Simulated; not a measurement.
# CH2BrCl (bromochloromethane) at wB97X/def2-SVPD

Aim: the vertical ionisation energy of CH2BrCl (bromochloromethane) at wB97X/def2-SVPD, from 2 runs. 

Program for the calculation: unnamed code.

51 further runs of the same task are left out: 1 that didn't finish, 50 set aside as unsound or not needed.

### 1 The structure to begin with

CH2BrCl has 5 atoms, charge 0, and is taken as a singlet. SMILES: `ClCBr`. The shape is that of a PBE0-D4/def2-TZVP optimisation.

Bond lengths: Cl1–C2 1.755 Å, C2–Br3 1.930 Å, C2–H4 1.085 Å, C2–H5 1.085 Å. Angles: Cl1–C2–Br3 113.3°, Cl1–C2–H4 108.8°, Cl1–C2–H5 108.8°, Br3–C2–H4 107.1°, Br3–C2–H5 107.1°, H4–C2–H5 111.8°.

### 2 A single-point energy at wB97X/def2-SVPD

File molecule.yaml:

```yaml
crystal:
  periodic: [false, false, false]
  atoms:
    - {symbol: Cl, position_ang: [-1.615160, 0.158590, 0.518920]}
    - {symbol: C, position_ang: [0.000480, 0.049280, -0.158560]}
    - {symbol: Br, position_ang: [1.312450, -0.602100, 1.097990]}
    - {symbol: H, position_ang: [0.318120, 1.039590, -0.466820]}
    - {symbol: H, position_ang: [-0.015900, -0.645360, -0.991530]}
basis:
  gaussian:
    orbitals: def2-SVPD
total_charge: 0
hamiltonian:
  xc: {name: wB97X}
accuracy: high
output:
  orbitals: {seedname: orbitals}
```

Command:

```bash
$ dft run molecule.yaml --threads 1 --pin off --max-ram 3480MiB --events-out events.jsonl --progress --plain --runs-dir runs
```

What it wrote:

```text
Warning: RAYON_NUM_THREADS=1 ignored (pool sized by the plan → 1); use --threads N
Functional definition: wB97X
  name "wB97X"
  parameter omega = 0.3/bohr
  parameter cx = 0.157706
  parameter cx1 = 0.726479
  parameter cx2 = 1.04760
  parameter cx3 = -5.70635
  parameter cx4 = 13.2794
  parameter css1 = -4.33879
  parameter css2 = 18.2308
  parameter css3 = -31.7430
  parameter css4 = 17.2901
  parameter cos1 = 2.37031
  parameter cos2 = -11.3995
  parameter cos3 = 6.58405
  parameter cos4 = -3.78132
  exchange = spin_sum(e_x_unif_sr(omega)*poly(b97_u_x, 1 - cx, cx1, cx2, cx3, cx4)) + cx*exact_x_sr(omega)
      + exact_x_lr(omega)
  correlation = spin_sum(e_c_pw_same_spin*poly(b97_u_same, 1, css1, css2, css3, css4))
      + integral(e_c_pw_opposite_spin*poly(b97_u_opposite, 1, cos1, cos2, cos3, cos4))
1956 factors; integrals over basis functions are off by at most 4.5e-9 eV
444 factors; integrals over basis functions are off by at most 1.5e-9 eV
mean field evaluation 1: about -83625.6028 eV, gradient 1.2e1 eV
mean field evaluation 2: about -83625.8965 eV, gradient 6.0e0 eV
mean field evaluation 4: about -83625.9842 eV, gradient 5.4e-1 eV
mean field evaluation 8: about -83626.0521 eV, gradient 5.3e-2 eV
mean field evaluation 16: about -83626.0521 eV, gradient 5.1e-5 eV
mean field -83626.05214343 eV, -3073.2007324971 hartree, gradient 5.0e-8 eV, S^2 0.000000; 0 other end points of the search recorded, 0 dependent functions left out
reference -83626.05213995 eV, -3073.2007323692 hartree; 30, 30 occupied and 74, 74 virtual orbitals, 1956 factors
Total energy: -83626.05213995 eV, -3073.2007323692 hartree
```

Wall time 31 s (1 thread of Arm Neoverse V1, shared host); peak memory 0.57 GiB.

### 3 The doublet cation, same level

File run.yaml:

```yaml
basis:
  gaussian:
    orbitals: def2-SVPD
crystal:
  periodic: [false, false, false]
  atoms:
    - {symbol: Cl, position_ang: [-1.615160, 0.158590, 0.518920]}
    - {symbol: C, position_ang: [0.000480, 0.049280, -0.158560]}
    - {symbol: Br, position_ang: [1.312450, -0.602100, 1.097990]}
    - {symbol: H, position_ang: [0.318120, 1.039590, -0.466820]}
    - {symbol: H, position_ang: [-0.015900, -0.645360, -0.991530]}
total_charge: 1
magnetization:
  spin_polarized: true
  initial_magnetization: 1
hamiltonian:
  xc: {name: wB97X}
accuracy: high
output: {orbitals: {seedname: orbitals}}
```

Command:

```bash
$ dft run run.yaml --threads 1 --pin off --max-ram 3480MiB --events-out events.jsonl --progress --plain --runs-dir runs
```

What it wrote, cut to the lines that bear on the results:

```text
Warning: RAYON_NUM_THREADS=1 ignored (pool sized by the plan → 1); use --threads N
[... 2 set-up lines as earlier in the session ...]
[...]
      + exact_x_lr(omega)
[...]
      + integral(e_c_pw_opposite_spin*poly(b97_u_opposite, 1, cos1, cos2, cos3, cos4))
1956 factors; integrals over basis functions are off by at most 4.5e-9 eV
444 factors; integrals over basis functions are off by at most 1.5e-9 eV
[...]
mean field -83615.07578621 eV, -3072.7973588093 hartree, gradient 1.2e-8 eV, S^2 0.753445; 4 other end points of the search recorded, 0 dependent functions left out
reference -83615.07578185 eV, -3072.7973586492 hartree; 30, 29 occupied and 74, 75 virtual orbitals, 1956 factors
Total energy: -83615.07578185 eV, -3072.7973586492 hartree
```

Run time: 3.1 min. Hardware: 1 thread of Arm Neoverse V1, shared host; peak memory 0.98 GiB.

### 4 Outcome

Level: wB97X/def2-SVPD.

| quantity | value |
| --- | --- |
| singlet CH2BrCl: total energy | -3073.20073 Eh |
| singlet CH2BrCl: HOMO energy | -10.81 eV |
| singlet CH2BrCl: LUMO energy | 1.26 eV |
| singlet CH2BrCl: HOMO–LUMO gap | 12.07 eV |
| doublet cation: total energy | -3072.79736 Eh |
| doublet cation: HOMO energy (highest over α and β) | -16.90 eV |
| doublet cation: LUMO energy (lowest over α and β) | -11.23 eV |
| doublet cation: ⟨S²⟩ | 0.753 |
| vertical ionisation energy (to the doublet cation) | 10.976 eV |

What this shows: The vertical ionisation energy comes to 10.98 eV (253 kcal/mol). The negative HOMO energy of the first species, 10.81 eV, lies 0.17 eV below that difference.
